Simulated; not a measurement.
# SrLi: one candidate structure

Aim: relax SrLi from this start, nickel arsenide type (P6_3/mmc, No. 194), and see where it ends.

Method: DFT PBE, scalar-relativistic, plane waves, PAW.

1 further run of the same task is left out (it didn't finish).

**1. The system as given**

Symmetry: P6_3/mmc, No. 194, hexagonal system. Conventional cell: a = 4.054 Å, b = 4.054 Å, c = 5.792 Å, α = 90.00°, β = 90.00°, γ = 120.00°. Li (site symmetry -6m2) is surrounded by 6 Sr at 2.75 Å. Around Sr (site symmetry -3m) lie 6 Li at 2.75 Å and 2 Sr at 2.90 Å.

As a file:

```cif
data_structure
_symmetry_space_group_name_H-M 'P6_3/mmc'
_symmetry_Int_Tables_number 194
_cell_length_a 4.0541
_cell_length_b 4.0541
_cell_length_c 5.7915
_cell_angle_alpha 90.000
_cell_angle_beta 90.000
_cell_angle_gamma 120.000
_cell_volume 82.43
loop_
_atom_site_label
_atom_site_type_symbol
_atom_site_symmetry_multiplicity
_atom_site_Wyckoff_symbol
_atom_site_fract_x
_atom_site_fract_y
_atom_site_fract_z
_atom_site_occupancy
Li1 Li 2 c 0.33333 0.66667 0.25000 1
Sr1 Sr 2 a 0.00000 0.00000 0.00000 1
```

This is candidate A: nickel arsenide type (P6_3/mmc, No. 194).

**2. Quick check of gap, pressure and forces (candidate A)**

Input file input.yaml:

```yaml
crystal:
  lattice:
    - [4.0540794389, 0.0, 0.0]
    - [-2.0270397194, 3.510935783, 0.0]
    - [0.0, 0.0, 5.7915425412]
  atoms:
    - { symbol: Li, position: [0.3333333333, 0.6666666667, 0.25] }
    - { symbol: Li, position: [0.6666666667, 0.3333333333, 0.75] }
    - { symbol: Sr, position: [0.0, 0.0, 0.0] }
    - { symbol: Sr, position: [0.0, 0.0, 0.5] }
basis:
  ecutwfc: 420
kpoints:
  mp_grid: { grid: [6, 6, 4] }
hamiltonian:
  xc: pbe
scf:
  occupations: { method: gaussian, width: 0.1 }
  lower_state_search: "off"
output:
  forces: true
  stress: true
  eigenvalues: true
```

Command:

```bash
dft run input.yaml --threads 1 --pin off --max-ram 2560MiB --backend cpu --events-out ev --progress --plain --runs-dir out
```

Standard output, shortened:

```text
Warning: RAYON_NUM_THREADS=1 ignored (pool sized by the plan → 1); use --threads N
[...]
Pseudopotentials: kind: paw
Pseudopotential: Li, paw, valence charge 3, recommended cutoff 420 eV (normal), Li.paw
Pseudopotential: Sr, paw, valence charge 10, recommended cutoff 420 eV (normal), Sr.paw
Functional definition: PBE
[...]
Crystal: 4 atoms, lattice volume = 82.435 Å³
Basis set: ecut = 420 eV, 1651 PW (Γ), exchange–correlation on 60×60×80 points (8 copies of the dense FFT grid, shifted against one another)
Bands: 17, of which v1, the nominal top of the filled ones, is band 13 counted from 1 (12 counted from 0)
Symmetry: 24 space group operations
Space group: P63/mmc (ITA 194), of the structure as read, at distance tolerance 4.4e-5 Å
[...]
E sigma→0 (E₀):  -7492.270831 eV
Entropy (-TS):   -0.026553 eV (-6.638 meV/atom)
Fermi energy:    8.716758 eV
[...]
--- Forces (eV/Å), atoms counted from 1 ---
  atom   1  Li     0.00000000     0.00000000     0.00000000
  atom   2  Li     0.00000000    -0.00000000     0.00000000
  atom   3  Sr    -0.00000000    -0.00000000     0.00000000
  atom   4  Sr    -0.00000000    -0.00000000     0.00000000
[...]
--- Stress (GPa, compression-positive) ---
       18.649701       0.000000       0.000000
       -0.000000      18.649701       0.000000
        0.000000       0.000000      28.567421
  P = ⅓ Tr σ = 21.9556 GPa (219.556 kbar)
--- Band table (eV; the first three rows and the last of 21) ---
  k-point 0: bands = ["-38.3752", "-38.3720", "-27.3222", "-26.9094", "-10.8930", "-9.2240", "-9.2240", "-8.8198", "-8.8198", "-8.2150", "4.6509", "7.2443", "8.9545", "8.9545", "9.0468", "10.1472", "10.3316"]
[...]
```

Wall time 1.8 s (1 thread of Arm Neoverse V1, shared host); peak memory 0.32 GiB.

Read-out: pressure 22.0 GPa, largest force 0.00 eV/Å, gap on this mesh none (metal). With stress or forces this large, a rough relaxation on a coarse mesh goes ahead of the careful one.

(Part 1 of 3 ends here.)
